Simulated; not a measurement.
# Al2Ga: which structure is lowest, part 4 of 4

Aim: relax 2 candidate structures of Al2Ga by the same steps and rank them by energy.

DFT PBE, scalar-relativistic, plane waves, PAW.

### Step 8. Relaxing cell and atoms (candidate B)

File input.yaml:

```yaml
crystal:
  lattice:
    - [4.6930780779, 0.0, 0.0]
    - [-2.3465390389, 4.0643248374, 0.0]
    - [0.0, 0.0, 2.8609169991]
  atoms:
    - { symbol: Al, position: [0.3333333333, 0.6666666667, 0.5] }
    - { symbol: Al, position: [0.6666666667, 0.3333333333, 0.5] }
    - { symbol: Ga, position: [0.0, 0.0, 0.0] }
basis:
  ecutwfc: 420
kpoints:
  mp_grid: { grid: [12, 12, 16] }
hamiltonian:
  xc: pbe
scf:
  occupations: { method: gaussian, width: 0.1 }
output:
  forces: true
  stress: true
  eigenvalues: true
relax:
  adjacent_minimum: "off"
  f_tol: 0.01
  max_steps: 80
  cell: { stress_tol: 0.05 }
```

Started as:

```bash
dft run input.yaml --threads 1 --pin off --max-ram 2560MiB --backend cpu --events-out ev --progress --plain --runs-dir out
```

The program printed:

```text
Warning: RAYON_NUM_THREADS=1 ignored (pool sized by the plan → 1); use --threads N
Engine: dft, aarch64-unknown-linux-gnu
Pseudopotentials: kind: paw
Pseudopotential: Al, paw, valence charge 3, recommended cutoff 420 eV (normal), Al.paw
Pseudopotential: Ga, paw, valence charge 13, recommended cutoff 420 eV (normal), Ga.paw
Functional definition: PBE
  parameter kappa = 0.804
  parameter beta = 0.06672455060314922
  exchange = pbe_x(kappa = kappa, mu = beta*pi^2/3)
  correlation = pbe_c(beta = beta)
Crystal: 3 atoms, lattice volume = 54.570 Å³
Basis set: ecut = 420 eV, 1071 PW (Γ), exchange–correlation on 64×64×40 points (8 copies of the dense FFT grid, shifted against one another)
Bands: 14, of which v1, the nominal top of the filled ones, is band 10 counted from 1 (9 counted from 0)
Symmetry: 24 space group operations
Space group: P6/mmm (ITA 191), of the structure as read, at distance tolerance 3.8e-5 Å
k-points: 171 of 2304
Non-local potential: Al, projectors of the file, l = 0: 2, l = 1: 2, l = 2: 1
Non-local potential: Ga, projectors of the file, l = 0: 2, l = 1: 2, l = 2: 3, l = 3: 1
PAW form: soft (Blöchl's): semilocal exchange-correlation on the pseudo side does not see the compensation charge
PAW one-centre angular grid: Al, 110 points (default); XC on 64 Gauss nodes
PAW one-centre angular grid: Ga, 590 points (default); XC on 64 Gauss nodes
Initial density: superposition of atomic densities (neutral atoms: chi_scale 0, normalization atom), corrected by the library's trained network
Initial wavefunctions: pseudopotential atomic-orbital guess
Functional: x = pbe(κ = 0.804, μ = 0.2195149727645171), c = pbe(β = 0.06672455060314922)
SCF iter   1: F=—  HF=-4857.588500 eV  |F-HF|=—  |Δ(HF+E_count)|=         —  Δρ=1.79e-3  dr2=1.80e-3  ethr=1.77e-3  ⟨swp⟩=5.4  Hψ=13851  notcnv=0
preconditioner: auto → none  [metal: Δε(μ)=0.006 eV  Ē_g=13.162 eV  σ=0.100 eV  W_gap=0.04  n_scr=8 (ndim 8)  ℏωp=21.9 eV  f_vac=0.000  D(μ)=1.41/eV (n_scr^D=6)  sad-step TF]
SCF iter   2: F=—  HF=-4857.587939 eV  |F-HF|=—  |Δ(HF+E_count)|=   5.62e-4  Δρ=7.88e-4  dr2=4.58e-4  ethr=9.49e-6  ⟨swp⟩=2.0  Hψ=4617  notcnv=0
SCF iter   3: F=—  HF=-4857.587816 eV  |F-HF|=—  |Δ(HF+E_count)|=   1.22e-4  Δρ=4.49e-4  dr2=5.17e-5  ethr=2.41e-6  ⟨swp⟩=2.0  Hψ=3902  notcnv=0
SCF iter   4: F=—  HF=-4857.587886 eV  |F-HF|=—  |Δ(HF+E_count)|=   6.97e-5  Δρ=1.24e-4  dr2=8.04e-6  ethr=2.72e-7  ⟨swp⟩=2.3  Hψ=3547  notcnv=0
SCF iter   5: F=—  HF=-4857.587884 eV  |F-HF|=—  |Δ(HF+E_count)|=   1.96e-6  Δρ=2.51e-5  dr2=1.83e-7  ethr=4.23e-8  ⟨swp⟩=2.1  Hψ=3905  notcnv=0
SCF iter   6: F=-4857.587884 eV  HF=-4857.587884 eV  |F-HF|=8.21e-8  |Δ(HF+E_count)|=   3.25e-8  Δρ=1.33e-5  dr2=5.24e-8  ethr=5.26e-10  ⟨swp⟩=5.9  Hψ=12168  notcnv=0
SCF 1 converged in 6 iterations: F = -4857.587884 eV  dr2 = 5.24e-8
relax step   1: F+E_penalty+E_count = -4857.58788378 eV  Δ(F+E_penalty+E_count) = +0.000e0 eV  max|allowed force component| = 8.095e-18 eV/Å  Δτ_max = 0.0000 Å  P = +0.340 GPa  Ω = 54.570 Å³  (6 SCF iters, dr2 threshold 1.00e-7 eV, accepted)
Crystal: 3 atoms, lattice volume = 54.966 Å³
Basis set: ecut = 420 eV, 1095 PW (Γ), exchange–correlation on 64×64×40 points (8 copies of the dense FFT grid, shifted against one another)
Initial density: handed on by an earlier stage of this run
Initial wavefunctions: those handed on with the density
iter 1 solved again at ethr=1.80e-6 eV; its pass at ethr=3.10e-3 eV (dr2=3.43e-4 eV) is discarded
SCF iter   1: F=—  HF=-4857.589780 eV  |F-HF|=—  |Δ(HF+E_count)|=         —  Δρ=6.22e-4  dr2=3.38e-4  ethr=1.80e-6  ⟨swp⟩=2.0  Hψ=15509  notcnv=0
preconditioner: auto → none  [metal: Δε(μ)=0.041 eV  Ē_g=13.109 eV  σ=0.100 eV  W_gap=0.23  n_scr=8 (ndim 8)  ℏωp=21.8 eV  f_vac=0.000  D(μ)=1.29/eV (n_scr^D=6)]
SCF iter   2: F=—  HF=-4857.589681 eV  |F-HF|=—  |Δ(HF+E_count)|=   9.87e-5  Δρ=2.42e-4  dr2=4.03e-5  ethr=1.78e-6  ⟨swp⟩=2.4  Hψ=3309  notcnv=0
SCF iter   3: F=—  HF=-4857.589748 eV  |F-HF|=—  |Δ(HF+E_count)|=   6.67e-5  Δρ=9.12e-5  dr2=8.37e-6  ethr=2.12e-7  ⟨swp⟩=2.0  Hψ=3987  notcnv=0
SCF iter   4: F=-4857.589743 eV  HF=-4857.589744 eV  |F-HF|=3.12e-8  |Δ(HF+E_count)|=   4.17e-6  Δρ=2.06e-5  dr2=1.33e-7  ethr=1.58e-9  ⟨swp⟩=3.2  Hψ=9754  notcnv=0
SCF 2 converged in 4 iterations: F = -4857.589743 eV  dr2 = 1.33e-7
relax step   2: F+E_penalty+E_count = -4857.58974350 eV  Δ(F+E_penalty+E_count) = -1.860e-3 eV  max|allowed force component| = 4.973e-17 eV/Å  Δτ_max = 0.0000 Å  P = -0.071 GPa  Ω = 54.966 Å³  energy of the carried Pulay correction = -1.358e-4 eV  (4 SCF iters, dr2 threshold 3.00e-7 eV, accepted)
Crystal: 3 atoms, lattice volume = 54.960 Å³
iter 1 solved again at ethr=1.49e-6 eV; its pass at ethr=3.10e-3 eV (dr2=2.83e-4 eV) is discarded
SCF iter   1: F=—  HF=-4857.590463 eV  |F-HF|=—  |Δ(HF+E_count)|=         —  Δρ=6.24e-4  dr2=3.01e-4  ethr=1.49e-6  ⟨swp⟩=2.0  Hψ=15637  notcnv=0
preconditioner: auto → none  [metal: Δε(μ)=0.017 eV  Ē_g=13.100 eV  σ=0.100 eV  W_gap=0.10  n_scr=8 (ndim 8)  ℏωp=21.8 eV  f_vac=0.000  D(μ)=1.24/eV (n_scr^D=6)]
SCF iter   2: F=—  HF=-4857.590379 eV  |F-HF|=—  |Δ(HF+E_count)|=   8.37e-5  Δρ=2.25e-4  dr2=3.58e-5  ethr=1.49e-6  ⟨swp⟩=1.0  Hψ=2406  notcnv=0
SCF iter   3: F=—  HF=-4857.590442 eV  |F-HF|=—  |Δ(HF+E_count)|=   6.29e-5  Δρ=2.02e-5  dr2=2.51e-7  ethr=1.88e-7  ⟨swp⟩=1.4  Hψ=2548  notcnv=0
SCF iter   4: F=-4857.590442 eV  HF=-4857.590442 eV  |F-HF|=3.29e-8  |Δ(HF+E_count)|=   1.20e-9  Δρ=6.35e-6  dr2=4.80e-8  ethr=1.21e-9  ⟨swp⟩=4.9  Hψ=10018  notcnv=0
SCF 3 converged in 4 iterations: F = -4857.590442 eV  dr2 = 4.80e-8
relax step   3: F+E_penalty+E_count = -4857.59044198 eV  Δ(F+E_penalty+E_count) = -6.985e-4 eV  max|allowed force component| = 1.049e-16 eV/Å  Δτ_max = 0.0000 Å  P = -0.053 GPa  Ω = 54.960 Å³  energy of the carried Pulay correction = -1.353e-4 eV  (4 SCF iters, dr2 threshold 2.29e-7 eV, accepted)
Crystal: 3 atoms, lattice volume = 54.913 Å³
iter 1 solved again at ethr=8.13e-8 eV; its pass at ethr=3.10e-3 eV (dr2=1.54e-5 eV) is discarded
SCF iter   1: F=—  HF=-4857.590427 eV  |F-HF|=—  |Δ(HF+E_count)|=         —  Δρ=1.48e-4  dr2=1.66e-5  ethr=8.13e-8  ⟨swp⟩=2.1  Hψ=15418  notcnv=0
preconditioner: auto → none  [metal: Δε(μ)=0.015 eV  Ē_g=13.099 eV  σ=0.100 eV  W_gap=0.08  n_scr=8 (ndim 8)  ℏωp=21.8 eV  f_vac=0.000  D(μ)=1.21/eV (n_scr^D=6)]
SCF iter   2: F=—  HF=-4857.590495 eV  |F-HF|=—  |Δ(HF+E_count)|=   6.78e-5  Δρ=5.56e-5  dr2=2.05e-6  ethr=8.13e-8  ⟨swp⟩=1.5  Hψ=2735  notcnv=0
SCF iter   3: F=—  HF=-4857.590495 eV  |F-HF|=—  |Δ(HF+E_count)|=   4.51e-7  Δρ=1.93e-5  dr2=3.42e-7  ethr=1.08e-8  ⟨swp⟩=2.0  Hψ=3990  notcnv=0
SCF iter   4: F=-4857.590495 eV  HF=-4857.590495 eV  |F-HF|=2.07e-9  |Δ(HF+E_count)|=   1.94e-7  Δρ=3.86e-6  dr2=8.31e-9  ethr=1.06e-10  ⟨swp⟩=3.1  Hψ=10040  notcnv=0
SCF 4 converged in 4 iterations: F = -4857.590495 eV  dr2 = 8.31e-9
relax step   4: F+E_penalty+E_count = -4857.59049459 eV  Δ(F+E_penalty+E_count) = -5.261e-5 eV  max|allowed force component| = 2.776e-17 eV/Å  Δτ_max = 0.0000 Å  P = +0.002 GPa  Ω = 54.913 Å³  energy of the carried Pulay correction = -1.200e-4 eV  (4 SCF iters, dr2 threshold 2.01e-8 eV, accepted)
Initial wavefunctions: pseudopotential atomic-orbital guess (no wavefunctions were taken with the density)
iter 1 solved again at ethr=1.17e-7 eV; its pass at ethr=3.10e-3 eV (dr2=2.22e-5 eV) is discarded
SCF iter   1: F=—  HF=-4857.590517 eV  |F-HF|=—  |Δ(HF+E_count)|=         —  Δρ=1.72e-4  dr2=3.52e-7  ethr=1.17e-7  ⟨swp⟩=2.2  Hψ=19469  notcnv=0
preconditioner: auto → none  [metal: Δε(μ)=0.015 eV  Ē_g=13.100 eV  σ=0.100 eV  W_gap=0.08  n_scr=8 (ndim 8)  ℏωp=21.8 eV  f_vac=0.000  D(μ)=1.21/eV (n_scr^D=6)]
SCF iter   2: F=—  HF=-4857.590632 eV  |F-HF|=—  |Δ(HF+E_count)|=   1.15e-4  Δρ=8.60e-5  dr2=9.56e-8  ethr=1.85e-9  ⟨swp⟩=2.0  Hψ=3134  notcnv=0
SCF iter   3: F=—  HF=-4857.590645 eV  |F-HF|=—  |Δ(HF+E_count)|=   1.32e-5  Δρ=7.45e-6  dr2=2.63e-8  ethr=5.03e-10  ⟨swp⟩=2.1  Hψ=3961  notcnv=0
SCF iter   4: F=—  HF=-4857.590645 eV  |F-HF|=—  |Δ(HF+E_count)|=   3.58e-8  Δρ=3.82e-7  dr2=7.99e-11  ethr=1.38e-10  ⟨swp⟩=2.0  Hψ=3952  notcnv=0
SCF iter   5: F=-4857.590645 eV  HF=-4857.590645 eV  |F-HF|=1.46e-11  |Δ(HF+E_count)|=  5.18e-11  Δρ=1.39e-7  dr2=8.55e-12  ethr=1.00e-12  ⟨swp⟩=5.2  Hψ=9084  notcnv=0
SCF 5 converged in 5 iterations: F = -4857.590645 eV  dr2 = 8.55e-12
relax step   5: F+E_penalty+E_count = -4857.59064493 eV  Δ(F+E_penalty+E_count) = -1.503e-4 eV  max|allowed force component| = 2.776e-17 eV/Å  Δτ_max = 0.0000 Å  P = +0.005 GPa  Ω = 54.913 Å³  stress off target by 1.56e-2 GPa  SCF on the basis re-selected at this cell (its energy is not comparable with the rows above)  (5 SCF iters)
basis re-selected at this cell: Δ(F+E_penalty+E_count) = -1.503e-4 eV, ΔP = +0.003 GPa vs the last step (what re-selecting the basis moved, of the pressure what is left beyond the Pulay correction that the steps carried, after the strain that the cell walked since its last selection, with what the two solves' SCF thresholds leave and, on support functions, any second-order correction that the steps lacked; it is no measure of the basis error at this ecutwfc). This SCF's stress stands 1.56e-2 GPa from its target on what of the cell is left free (relax.cell.stress_tol is 5.00e-2 GPa) and its largest allowed force component is 2.78e-17 eV/Å (relax.f_tol is 1.00e-2 eV/Å): within both
SCF converged after 5 iterations
Free energy (F): -4857.590645 eV
Harris-Foulkes:  -4857.590645 eV  (|F-HF|=1.46e-11)
Internal energy: -4857.584594 eV  (E = F + TS)
E sigma→0 (E₀):  -4857.587620 eV
Entropy (-TS):   -0.006051 eV (-2.017 meV/atom)
Fermi energy:    7.929392 eV
--- Per-component energies (eV) ---
  E_band       = -34.871022
  E_kinetic    = 157.564522
  E_local      = -2270.964685  (includes V_loc(G=0)·N_el)
  E_nonlocal   = 443.945748
  E_hartree    = 1081.284346
  E_xc         = -147.702094
  E_vxc        = -114.499473  (∫ρ·V_xc dr)
  E_paw        = -2920.462855  (= ΣΔE_a)
  E_vpaw       = -413.485624  (= ΣTr[D̂ρ^β])
  E_aug_tail   = -0.000123  (compensation charges beyond the density's cutoff)
  E_ewald      = -1201.249453
  E_smearing   = -0.006051  (= −TS)
  E_closure    = 0.000000  (closes the sum)
  Σ components = -4857.590645   (vs F -4857.590645, Δ=0.00e0)
--- Forces (eV/Å), atoms counted from 1 ---
  atom   1  Al     0.00000000    -0.00000000     0.00000000
  atom   2  Al     0.00000000     0.00000000    -0.00000000
  atom   3  Ga     0.00000000    -0.00000000     0.00000000
  max |Σ_I F_I| component: 9.25e-18 eV/Å
--- Stress (GPa, compression-positive) ---
       -0.000738      -0.000000       0.000000
       -0.000000      -0.000738       0.000000
        0.000000       0.000000       0.015646
  P = ⅓ Tr σ = 0.0047 GPa (0.047 kbar)
--- Band table (eV; the first three rows and the last of 171) ---
  k-point 0: bands = ["-6.9754", "-6.8364", "-6.8364", "-6.7683", "-6.7683", "-2.7659", "5.8020", "6.2350", "6.2350", "6.4201", "6.4201", "6.7766", "13.7059", "15.0687"]
  k-point 1: bands = ["-6.9651", "-6.8355", "-6.8355", "-6.7732", "-6.7732", "-2.6971", "5.8639", "6.3083", "6.3083", "6.4792", "6.4792", "6.8425", "12.3250", "16.4993"]
  k-point 2: bands = ["-6.9360", "-6.8331", "-6.8331", "-6.7872", "-6.7872", "-2.4902", "6.0482", "6.5274", "6.5274", "6.6557", "6.6557", "7.0396", "10.5231", "17.9266"]
  k-point 170: bands = ["-6.9021", "-6.9021", "-6.8107", "-6.8107", "-6.7044", "4.0234", "4.3576", "4.7440", "4.7440", "5.1185", "5.1185", "11.6594", "13.2265", "13.2265"]
--- Relaxed structure (4 steps of the walk, 4 accepted, 1 SCFs on fresh bases) ---
  F+E_penalty+E_count = -4857.59064493 eV   max|allowed force component| = 2.776e-17 eV/Å   (the final SCF, on the basis selected at the relaxed cell)
  cell:  # Å, volume = 54.9128 Å³
    - [4.670519813937045, -2.87288831157172e-11, -5.989035754983243e-30]
    - [-2.335259906943643, 4.044788807762416, 8.442364823596193e-19]
    - [4.458869638329791e-33, 5.942661082124493e-19, 2.906784636096933]
  atoms:
    - { symbol: Al, position: [0.33333333333333337, 0.6666666666666667, 0.5] }
    - { symbol: Al, position: [0.6666666666666666, 0.33333333333333337, 0.5] }
    - { symbol: Ga, position: [-2.4914889415715746e-35, -3.1590813914404607e-35, -2.9919388239553236e-35] }
```

Run time: 39 s. Hardware: 1 thread of Arm Neoverse V1, shared host; peak memory 0.41 GiB.

Relaxation path:

| step | energy from step 1 (eV/cell) | largest force component (eV/Å) | pressure (GPa) | volume (Å³) |
| --- | --- | --- | --- | --- |
| 1 | 0.0000 | 0.0000 | 0.34 | 54.57 |
| 2 | -0.0019 | 0.0000 | -0.07 | 54.97 |
| 3 | -0.0026 | 0.0000 | -0.05 | 54.96 |
| 4 | -0.0026 | 0.0000 | 0.00 | 54.91 |
| 5 | -0.0028 | 0.0000 | 0.00 | 54.91 |

Step 1 is the start. Step 5 repeats the geometry before it on a plane-wave basis chosen anew for that cell, so its energy need not be comparable with the rows above.

|  | before | after | change |
| --- | --- | --- | --- |
| a (Å) | 4.693 | 4.671 | -0.5 % |
| b (Å) | 4.693 | 4.671 | -0.5 % |
| c (Å) | 2.861 | 2.907 | +1.6 % |
| volume (Å³/atom) | 18.19 | 18.30 | +0.6 % |
| shortest distance (Å) | 2.710 | 2.697 | -0.5 % |
| space group (0.01 Å) | P6/mmm | P6/mmm | same |

Forces and stress were held to the start's 24 operations: a distortion of lower symmetry was not tested.

### Step 9. What came out

What follows sums up all 4 parts.

Formation energies count from the elements, computed with the same settings in runs not shown here.

```
candidate                         start  space group at the end  atoms  volume (Å³/atom)  energy above the lowest (meV/atom)  gap on the mesh (eV)  formation energy (eV/atom)
        A  TbCd2 type (P6/mmm, No. 191)                  P6/mmm      3             18.31                                 0.0                  0.00                      +0.147
        B  Li2Pt type (P6/mmm, No. 191)                  P6/mmm      3             18.30                                 0.0                  0.00                      +0.147
```

**Reading.** A and B end within 0.1 meV/atom of each other in the same space group, most likely the same structure. The ranking holds among these candidates alone. The lowest formation energy here, +0.15 eV/atom, is positive, so the elements lie lower than the structures tried; another structure of the compound can lie lower.
